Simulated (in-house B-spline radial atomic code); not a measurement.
**Cn⁸⁺: density, ELF and screening along the radius**

How do the shells of Cn⁸⁺ show in real space, and how much do the settings move them?

The numbers are computed with in-house B-spline radial atomic code version 1 (several methods, spin-polarised, as named in each step; spherical all-electron atom at the radial basis limit), except any that are marked as measured or tabulated.

## 1. Starting point

- element: copernicium (Z = 112)
- charge: +8
- electrons: 104
- configuration: [Rn] 5f14 6d4
- nucleus: point (non-relativistic runs) or finite (X2C runs)

The outer shells:

[Rn] 5f14 6d4
```
[Rn] core
5f [↑↓][↑↓][↑↓][↑↓][↑↓][↑↓][↑↓]
6d [↑ ][↑ ][↑ ][↑ ][  ]
```

Where spins are not typed, each open shell is filled with up spins first.

The configuration is taken from the isoelectronic series, and need not be the lowest at this charge.

## 2. LDA (VWN5), X2C

Settings, as recorded:

```ini
Z = 112
electrons = 104.0
configuration = [Rn] 5f14 6d4
hamiltonian = x2c
method = lda,vwn
spin_polarised = True
nucleus = fermi
rms_radius = 6.071585889341805
mass_number = 285
atomic_mass = 285.177227
speed_of_light = 137.035999084
```

On the command line:

```
python run_scf.py task.json out
```

task.json lists these runs, among others, and the program works through them in turn.

The program writes no log. Results of the run, from its result record (rounded, main fields):

```text
status: converged
scf [iteration, energy, orbital gradient]:
  - [1, -46953.0290359, 3.27]
  - [2, -46972.5031315, 0.828]
  - [3, -46982.9916272, 0.17]
  - [4, -46983.36076, 0.0679]
  - [5, -46983.3984077, 0.0227]
  - [6, -46983.4030069, 0.00178]
  - [7, -46983.40303, 0.001]
  - [8, -46983.4030459, 3.33e-05]
  - [9, -46983.4030459, 2.99e-06]
  - [10, -46983.4030459, 3.86e-08]
energy [hartree]: {"total": -46983.4030459, "kinetic": 67013.8688862, "nuclear": -129754.110454, "coulomb": 16444.6055522, "xc": -687.767030463}
orbitals [hartree, bohr; first row names the columns]:
  - ["name", "occ", "eps", "<r>", "<r^2>", "<1/r>", "r_max"]
  - ["1s up", 1.0, -7013.3551, 0.0087627, 0.00011725, 233.56, 0.004123]
  - ["1s down", 1.0, -7013.3552, 0.0087627, 0.00011725, 233.56, 0.004123]
  - ["2s up", 1.0, -1429.3912, 0.039954, 0.0019727, 58.536, 0.034048]
  - ["2s down", 1.0, -1429.383, 0.039953, 0.0019727, 58.536, 0.034048]
  - ["2p up", 3.0, -1095.0463, 0.040313, 0.0020222, 32.897, 0.030575]
  - ["2p down", 3.0, -1095.0386, 0.040313, 0.0020222, 32.897, 0.030574]
  - ["3s up", 1.0, -385.98615, 0.10676, 0.013236, 19.529, 0.099605]
  - ["3s down", 1.0, -385.98182, 0.10676, 0.013236, 19.529, 0.099605]
  - ["3p up", 3.0, -296.55625, 0.11538, 0.015597, 12.905, 0.10687]
  - ["3p down", 3.0, -296.5519, 0.11538, 0.015597, 12.905, 0.10687]
  - ["3d up", 5.0, -234.68072, 0.10813, 0.013664, 11.081, 0.089276]
  - ["3d down", 5.0, -234.6743, 0.10813, 0.013664, 11.081, 0.089277]
  - ["4s up", 1.0, -112.99947, 0.22937, 0.05966, 8.0198, 0.22114]
  - ["4s down", 1.0, -112.99222, 0.22937, 0.05966, 8.0196, 0.22114]
  - ["4p up", 3.0, -83.888312, 0.25535, 0.074272, 5.8019, 0.24522]
  - ["4p down", 3.0, -83.881351, 0.25535, 0.074269, 5.8019, 0.24523]
  - ["4d up", 5.0, -60.75143, 0.26635, 0.081605, 5.0178, 0.2502]
  - ["4d down", 5.0, -60.743485, 0.26634, 0.081599, 5.0179, 0.2502]
  - ["5s up", 1.0, -32.252834, 0.45353, 0.2304, 3.6111, 0.44041]
  - ["5s down", 1.0, -32.237909, 0.45354, 0.23041, 3.6111, 0.4404]
  - ["5p up", 3.0, -22.463461, 0.5204, 0.30426, 2.7394, 0.50022]
  - ["5p down", 3.0, -22.449011, 0.52036, 0.30419, 2.7393, 0.50025]
  - ["4f up", 7.0, -40.418248, 0.25313, 0.073853, 4.6241, 0.21041]
  - ["4f down", 7.0, -40.410731, 0.25312, 0.073845, 4.6243, 0.21041]
  - ["5d up", 5.0, -14.130327, 0.59252, 0.39776, 2.281, 0.55487]
  - ["5d down", 5.0, -14.114099, 0.5921, 0.39709, 2.2821, 0.5549]
  - ["6s up", 1.0, -9.1115494, 0.92203, 0.94521, 1.5746, 0.87286]
  - ["6s down", 1.0, -9.0525529, 0.91789, 0.93673, 1.5845, 0.87064]
  - ["6p up", 3.0, -6.3934593, 1.116, 1.3856, 1.1936, 1.0419]
  - ["6p down", 3.0, -6.2986437, 1.1099, 1.3712, 1.2031, 1.0369]
  - ["5f up", 7.0, -6.8400224, 0.70563, 0.57716, 1.8378, 0.61343]
  - ["5f down", 7.0, -6.8119936, 0.70254, 0.57146, 1.8443, 0.61301]
  - ["6d up", 4.0, -4.1019694, 1.4139, 2.2295, 0.90972, 1.2948]
sum_r [bohr^k]: {"-1": 1260.869, "1": 44.5075, "2": 36.05887}
radius_at_0.001 [bohr]: 2.81
radius_enclosing_fraction [bohr]: {"0.5": 0.2849, "0.9": 0.9934, "0.99": 1.789}
slater [hartree]:
  F0(6p up,6p up): 0.80453
  F2(6p up,6p up): 0.44382
  F0(6p up,6p down): 0.80673
  F2(6p up,6p down): 0.44469
  F0(6p up,6d up): 0.70042
  F2(6p up,6d up): 0.36258
  G1(6p up,6d up): 0.41368
  G3(6p up,6d up): 0.26531
  F0(6p down,6p down): 0.80896
  F2(6p down,6p down): 0.44561
  F0(6p down,6d up): 0.70167
  F2(6p down,6d up): 0.36196
  F0(6d up,6d up): 0.63553
  F2(6d up,6d up): 0.34989
  F4(6d up,6d up): 0.24074
```

It took 0.33 s on 1 thread, shared host.

radius_at_0.001 is where the density falls to 0.001 electrons per bohr³.

Fields along the radius, from the same record (one point in 2):

| r (bohr) | 4πr²n (1/bohr) | ELF | screened charge r·V (e) | reduced gradient s | 4πr²(n↑−n↓) |
| --- | --- | --- | --- | --- | --- |
| 0.00243 | 188.2 | 0.9974 | 109.3 | 0.8113 | -0.001070 |
| 0.00376 | 205.1 | 0.9877 | 108.0 | 0.8025 | -0.001100 |
| 0.00581 | 193.0 | 0.9121 | 106.2 | 0.8400 | -0.001075 |
| 0.00898 | 159.7 | 0.5243 | 103.8 | 0.8152 | -0.001266 |
| 0.0139 | 152.1 | 0.3081 | 100.3 | 0.4761 | -0.0005752 |
| 0.0214 | 205.2 | 0.6265 | 95.47 | 0.2892 | 0.01297 |
| 0.0331 | 233.3 | 0.7320 | 89.01 | 0.4318 | 0.08445 |
| 0.0512 | 183.9 | 0.3522 | 80.79 | 0.4073 | 0.2445 |
| 0.0792 | 224.8 | 0.6214 | 70.43 | 0.2062 | 0.2292 |
| 0.122 | 188.2 | 0.5003 | 58.63 | 0.4223 | -0.02081 |
| 0.189 | 174.4 | 0.5522 | 45.67 | 0.1625 | 0.4599 |
| 0.292 | 122.0 | 0.5381 | 33.37 | 0.4948 | 0.004773 |
| 0.452 | 74.95 | 0.5208 | 22.72 | 0.2005 | 1.004 |
| 0.698 | 51.56 | 0.5287 | 14.36 | 0.4466 | -0.09907 |
| 1.08 | 21.31 | 0.5381 | 9.775 | 0.5610 | 3.260 |
| 1.67 | 4.865 | 0.4168 | 8.207 | 1.282 | 2.762 |
| 2.58 | 0.2356 | 0.03134 | 8.005 | 5.097 | 0.2104 |
| 3.98 | 0.0008096 | 0.00004 | 8.000 | 49.12 | 0.0008006 |

## 3. PBE, X2C

Settings: those of step 2 with these lines changed.

```diff
@@ -4,3 +4,3 @@
 hamiltonian = x2c
-method = lda,vwn
+method = pbe,pbe
 spin_polarised = True
```

From the record:

```text
status: converged
iterations: 10
energy [hartree]: {"total": -47011.515073, "kinetic": 67115.6924088, "nuclear": -129858.097648, "coulomb": 16447.0956436, "xc": -716.205477401}
orbitals [hartree, bohr; first row names the columns]:
  - ["name", "occ", "eps", "<r>"]
  - ["1s up", 1.0, -7020.1812, 0.0087523]
  - ["1s down", 1.0, -7020.1815, 0.0087523]
  - ["2s up", 1.0, -1430.7787, 0.039918]
  - ["2s down", 1.0, -1430.7703, 0.039917]
  - ["2p up", 3.0, -1095.23, 0.040305]
  - ["2p down", 3.0, -1095.2222, 0.040304]
  - ["3s up", 1.0, -386.35818, 0.10667]
  - ["3s down", 1.0, -386.35484, 0.10667]
  - ["3p up", 3.0, -296.60611, 0.11534]
  - ["3p down", 3.0, -296.60275, 0.11534]
  - ["3d up", 5.0, -234.66401, 0.10812]
  - ["3d down", 5.0, -234.65786, 0.10812]
  - ["4s up", 1.0, -113.13117, 0.2292]
  - ["4s down", 1.0, -113.1242, 0.2292]
  - ["4p up", 3.0, -83.922688, 0.25518]
  - ["4p down", 3.0, -83.916593, 0.25518]
  - ["4d up", 5.0, -60.744587, 0.26621]
  - ["4d down", 5.0, -60.737301, 0.2662]
  - ["5s up", 1.0, -32.251607, 0.45375]
  - ["5s down", 1.0, -32.23536, 0.45378]
  - ["5p up", 3.0, -22.468535, 0.52049]
  - ["5p down", 3.0, -22.454236, 0.52054]
  - ["4f up", 7.0, -40.393862, 0.25307]
  - ["4f down", 7.0, -40.386875, 0.25306]
  - ["5d up", 5.0, -14.130701, 0.59241]
  - ["5d down", 5.0, -14.116567, 0.59205]
  - ["6s up", 1.0, -9.0949453, 0.92278]
  - ["6s down", 1.0, -9.0324984, 0.91736]
  - ["6p up", 3.0, -6.3835565, 1.1168]
  - ["6p down", 3.0, -6.2739475, 1.1094]
  - ["5f up", 7.0, -6.8303914, 0.70572]
  - ["5f down", 7.0, -6.803722, 0.70208]
  - ["6d up", 4.0, -4.0947637, 1.4131]
sum_r [bohr^k]: {"-1": 1262.118, "1": 44.49893, "2": 36.04097}
```

It took 0.35 s on 1 thread, shared host.

Fields along the radius, from the same record (one point in 4):

| r (bohr) | 4πr²n (1/bohr) | ELF | screened charge r·V (e) | reduced gradient s | 4πr²(n↑−n↓) |
| --- | --- | --- | --- | --- | --- |
| 0.00243 | 188.6 | 0.9975 | 109.3 | 0.8117 | -0.001344 |
| 0.00581 | 193.1 | 0.9119 | 106.2 | 0.8406 | -0.001316 |
| 0.0139 | 152.1 | 0.3078 | 100.3 | 0.4755 | -0.001260 |
| 0.0331 | 233.4 | 0.7320 | 89.01 | 0.4321 | 0.08382 |
| 0.0791 | 224.7 | 0.6207 | 70.46 | 0.2055 | 0.2276 |
| 0.189 | 174.5 | 0.5524 | 45.67 | 0.1618 | 0.4548 |
| 0.451 | 74.89 | 0.5178 | 22.77 | 0.1987 | 0.9963 |
| 1.08 | 21.31 | 0.5382 | 9.773 | 0.5598 | 3.282 |
| 2.57 | 0.2456 | 0.03263 | 8.005 | 4.958 | 0.2190 |

## 4. Hartree-Fock, X2C

Settings: those of step 3 with these lines changed.

```diff
@@ -4,3 +4,3 @@
 hamiltonian = x2c
-method = pbe,pbe
+method = hf
 spin_polarised = True
```

From the record:

```text
status: converged
iterations: 10
energy [hartree]: {"total": -46994.6539179, "kinetic": 67035.8900869, "nuclear": -129779.06225, "coulomb": 16447.5487313, "exact_exchange": -699.030485758}
orbitals [hartree, bohr; first row names the columns]:
  - ["name", "occ", "eps", "<r>"]
  - ["1s up", 1.0, -7067.2826, 0.0087468]
  - ["1s down", 1.0, -7067.2845, 0.0087468]
  - ["2s up", 1.0, -1448.4465, 0.039896]
  - ["2s down", 1.0, -1448.4305, 0.039896]
  - ["2p up", 3.0, -1109.1751, 0.040305]
  - ["2p down", 3.0, -1109.1557, 0.040304]
  - ["3s up", 1.0, -395.16682, 0.1066]
  - ["3s down", 1.0, -395.16235, 0.1066]
  - ["3p up", 3.0, -303.78478, 0.11527]
  - ["3p down", 3.0, -303.77913, 0.11527]
  - ["3d up", 5.0, -240.40543, 0.10819]
  - ["3d down", 5.0, -240.39059, 0.1082]
  - ["4s up", 1.0, -117.7792, 0.22918]
  - ["4s down", 1.0, -117.76233, 0.22919]
  - ["4p up", 3.0, -87.797364, 0.25452]
  - ["4p down", 3.0, -87.78229, 0.25453]
  - ["4d up", 5.0, -63.693492, 0.26547]
  - ["4d down", 5.0, -63.669076, 0.26551]
  - ["5s up", 1.0, -34.320974, 0.45665]
  - ["5s down", 1.0, -34.277221, 0.45677]
  - ["5p up", 3.0, -24.266258, 0.52159]
  - ["5p down", 3.0, -24.223712, 0.52198]
  - ["4f up", 7.0, -42.444096, 0.25242]
  - ["4f down", 7.0, -42.433134, 0.2524]
  - ["5d up", 5.0, -15.414222, 0.59351]
  - ["5d down", 5.0, -15.36723, 0.59348]
  - ["6s up", 1.0, -9.8668217, 0.93597]
  - ["6s down", 1.0, -9.7069298, 0.92385]
  - ["6p up", 3.0, -6.949073, 1.1209]
  - ["6p down", 3.0, -6.6360781, 1.1067]
  - ["5f up", 7.0, -7.4276642, 0.70554]
  - ["5f down", 7.0, -7.3847883, 0.69924]
  - ["6d up", 4.0, -4.3681296, 1.4077]
sum_r [bohr^k]: {"-1": 1261.116, "1": 44.48627, "2": 35.99983}
```

Wall time 0.54 s (1 thread, shared host).

Fields along the radius, from the same record (one point in 4):

| r (bohr) | 4πr²n (1/bohr) | ELF | screened charge r·V (e) | reduced gradient s | 4πr²(n↑−n↓) |
| --- | --- | --- | --- | --- | --- |
| 0.00243 | 188.4 | 0.9975 | 109.3 | 0.8105 | -0.003091 |
| 0.00580 | 193.3 | 0.9133 | 106.3 | 0.8402 | -0.002692 |
| 0.0139 | 152.0 | 0.3069 | 100.3 | 0.4757 | -0.004452 |
| 0.0331 | 233.5 | 0.7327 | 89.01 | 0.4322 | 0.08559 |
| 0.0790 | 224.6 | 0.6202 | 70.49 | 0.2045 | 0.2274 |
| 0.189 | 174.6 | 0.5527 | 45.66 | 0.1603 | 0.4391 |
| 0.450 | 74.70 | 0.5145 | 22.82 | 0.1947 | 0.9823 |
| 1.07 | 21.74 | 0.5359 | 9.832 | 0.5527 | 3.244 |
| 2.57 | 0.2395 | 0.03203 | 8.005 | 5.063 | 0.2142 |

## 5. BLYP, X2C

Settings: those of step 4 with these lines changed.

```diff
@@ -4,3 +4,3 @@
 hamiltonian = x2c
-method = hf
+method = b88,lyp
 spin_polarised = True
```

From the record:

```text
status: converged
iterations: 10
energy [hartree]: {"total": -47013.3662748, "kinetic": 67121.1355224, "nuclear": -129863.001601, "coulomb": 16446.5595298, "xc": -718.059725911}
orbitals [hartree, bohr; first row names the columns]:
  - ["name", "occ", "eps", "<r>"]
  - ["1s up", 1.0, -7020.7168, 0.008752]
  - ["1s down", 1.0, -7020.717, 0.008752]
  - ["2s up", 1.0, -1430.8901, 0.039916]
  - ["2s down", 1.0, -1430.8817, 0.039916]
  - ["2p up", 3.0, -1095.3355, 0.040302]
  - ["2p down", 3.0, -1095.3277, 0.040302]
  - ["3s up", 1.0, -386.37057, 0.10667]
  - ["3s down", 1.0, -386.36713, 0.10667]
  - ["3p up", 3.0, -296.62077, 0.11534]
  - ["3p down", 3.0, -296.6173, 0.11534]
  - ["3d up", 5.0, -234.67537, 0.10811]
  - ["3d down", 5.0, -234.66919, 0.10811]
  - ["4s up", 1.0, -113.11684, 0.2292]
  - ["4s down", 1.0, -113.10969, 0.2292]
  - ["4p up", 3.0, -83.910402, 0.2552]
  - ["4p down", 3.0, -83.904137, 0.2552]
  - ["4d up", 5.0, -60.734818, 0.26623]
  - ["4d down", 5.0, -60.727394, 0.26622]
  - ["5s up", 1.0, -32.244771, 0.45364]
  - ["5s down", 1.0, -32.228309, 0.45366]
  - ["5p up", 3.0, -22.454583, 0.52043]
  - ["5p down", 3.0, -22.439775, 0.52046]
  - ["4f up", 7.0, -40.383485, 0.25308]
  - ["4f down", 7.0, -40.376357, 0.25307]
  - ["5d up", 5.0, -14.115497, 0.59239]
  - ["5d down", 5.0, -14.100724, 0.59206]
  - ["6s up", 1.0, -9.0835205, 0.92246]
  - ["6s down", 1.0, -9.0250266, 0.91777]
  - ["6p up", 3.0, -6.3692872, 1.1169]
  - ["6p down", 3.0, -6.2704058, 1.1111]
  - ["5f up", 7.0, -6.8159953, 0.70565]
  - ["5f down", 7.0, -6.789852, 0.70243]
  - ["6d up", 4.0, -4.0822941, 1.4155]
sum_r [bohr^k]: {"-1": 1262.171, "1": 44.51566, "2": 36.09199}
```

Wall time 0.34 s (1 thread, shared host).

Fields along the radius, from the same record (one point in 4):

| r (bohr) | 4πr²n (1/bohr) | ELF | screened charge r·V (e) | reduced gradient s | 4πr²(n↑−n↓) |
| --- | --- | --- | --- | --- | --- |
| 0.00243 | 188.6 | 0.9975 | 109.3 | 0.8117 | -0.001188 |
| 0.00581 | 193.1 | 0.9118 | 106.2 | 0.8406 | -0.001120 |
| 0.0139 | 152.1 | 0.3079 | 100.3 | 0.4755 | -0.0005608 |
| 0.0332 | 233.2 | 0.7308 | 88.96 | 0.4334 | 0.08493 |
| 0.0792 | 224.9 | 0.6219 | 70.43 | 0.2061 | 0.2284 |
| 0.189 | 174.5 | 0.5524 | 45.67 | 0.1619 | 0.4594 |
| 0.452 | 74.93 | 0.5209 | 22.73 | 0.1992 | 1.007 |
| 1.08 | 21.29 | 0.5377 | 9.779 | 0.5606 | 3.267 |
| 2.58 | 0.2403 | 0.03202 | 8.005 | 5.020 | 0.2137 |

## 6. LDA (PW92), X2C

Settings: those of step 5 with these lines changed.

```diff
@@ -4,3 +4,3 @@
 hamiltonian = x2c
-method = b88,lyp
+method = lda,pw
 spin_polarised = True
```

From the record:

```text
status: converged
iterations: 10
energy [hartree]: {"total": -46983.3582189, "kinetic": 67013.8743526, "nuclear": -129754.107776, "coulomb": 16444.597274, "xc": -687.722068942}
orbitals [hartree, bohr; first row names the columns]:
  - ["name", "occ", "eps", "<r>"]
  - ["1s up", 1.0, -7013.3551, 0.0087627]
  - ["1s down", 1.0, -7013.3552, 0.0087627]
  - ["2s up", 1.0, -1429.3911, 0.039954]
  - ["2s down", 1.0, -1429.3828, 0.039953]
  - ["2p up", 3.0, -1095.0462, 0.040313]
  - ["2p down", 3.0, -1095.0384, 0.040313]
  - ["3s up", 1.0, -385.9859, 0.10676]
  - ["3s down", 1.0, -385.98157, 0.10676]
  - ["3p up", 3.0, -296.55599, 0.11538]
  - ["3p down", 3.0, -296.55164, 0.11538]
  - ["3d up", 5.0, -234.68046, 0.10813]
  - ["3d down", 5.0, -234.67404, 0.10813]
  - ["4s up", 1.0, -112.99914, 0.22937]
  - ["4s down", 1.0, -112.9919, 0.22937]
  - ["4p up", 3.0, -83.887975, 0.25535]
  - ["4p down", 3.0, -83.881012, 0.25535]
  - ["4d up", 5.0, -60.751087, 0.26635]
  - ["4d down", 5.0, -60.743139, 0.26634]
  - ["5s up", 1.0, -32.252436, 0.45353]
  - ["5s down", 1.0, -32.237505, 0.45354]
  - ["5p up", 3.0, -22.463054, 0.5204]
  - ["5p down", 3.0, -22.448599, 0.52036]
  - ["4f up", 7.0, -40.417908, 0.25313]
  - ["4f down", 7.0, -40.410388, 0.25312]
  - ["5d up", 5.0, -14.12991, 0.59252]
  - ["5d down", 5.0, -14.113682, 0.5921]
  - ["6s up", 1.0, -9.1111, 0.92203]
  - ["6s down", 1.0, -9.0521706, 0.91789]
  - ["6p up", 3.0, -6.3930046, 1.116]
  - ["6p down", 3.0, -6.2983296, 1.1099]
  - ["5f up", 7.0, -6.8395931, 0.70563]
  - ["5f down", 7.0, -6.8115834, 0.70255]
  - ["6d up", 4.0, -4.1015472, 1.414]
sum_r [bohr^k]: {"-1": 1260.869, "1": 44.5077, "2": 36.05953}
```

Wall time 0.33 s (1 thread, shared host).

The record's radial tables, every 4th point:

| r (bohr) | 4πr²n (1/bohr) | ELF | screened charge r·V (e) | reduced gradient s | 4πr²(n↑−n↓) |
| --- | --- | --- | --- | --- | --- |
| 0.00243 | 188.2 | 0.9974 | 109.3 | 0.8113 | -0.001069 |
| 0.00581 | 193.0 | 0.9121 | 106.2 | 0.8400 | -0.001073 |
| 0.0139 | 152.1 | 0.3081 | 100.3 | 0.4761 | -0.0005677 |
| 0.0331 | 233.3 | 0.7320 | 89.01 | 0.4318 | 0.08445 |
| 0.0792 | 224.8 | 0.6214 | 70.43 | 0.2062 | 0.2292 |
| 0.189 | 174.4 | 0.5522 | 45.67 | 0.1625 | 0.4600 |
| 0.452 | 74.95 | 0.5208 | 22.72 | 0.2005 | 1.004 |
| 1.08 | 21.31 | 0.5381 | 9.775 | 0.5610 | 3.260 |
| 2.58 | 0.2357 | 0.03135 | 8.005 | 5.096 | 0.2105 |

## 7. Results

| run | total energy (hartree) | highest level (eV) | radius holding 50 / 90 / 99 % (bohr) | radius at n = 0.001 (bohr) | ELF minima on the full grid (bohr) |
| --- | --- | --- | --- | --- | --- |
| LDA (VWN5), X2C | -46983.4030 | -111.62 | 0.285 / 0.993 / 1.79 | 2.81 | 0.014, 0.051, 0.15, 0.36, 0.87 |
| PBE, X2C | -47011.5151 | -111.42 | 0.285 / 0.993 / 1.79 | 2.81 | 0.014, 0.051, 0.15, 0.36, 0.87 |
| Hartree-Fock, X2C | -46994.6539 | -118.86 | 0.285 / 0.993 / 1.79 | 2.81 | 0.014, 0.051, 0.15, 0.36, 0.86 |
| BLYP, X2C | -47013.3663 | -111.08 | 0.285 / 0.994 / 1.79 | 2.82 | 0.014, 0.051, 0.15, 0.36, 0.87 |
| LDA (PW92), X2C | -46983.3582 | -111.61 | 0.285 / 0.993 / 1.79 | 2.81 | 0.014, 0.051, 0.15, 0.36, 0.87 |

**Reading.** In the first run ELF has 5 minima on the grid, which mark the borders between shells. On the record's full grid the screened charge (r times the electrostatic potential) falls from 111.7 near the nucleus to 8.00 at 5.0 bohr; far out it tends to the net charge, 8. The grid is coarse (about 24 % a step), so the places of minima are rough. For X2C runs ELF uses the non-relativistic kinetic energy density, and the fields carry no picture-change correction.
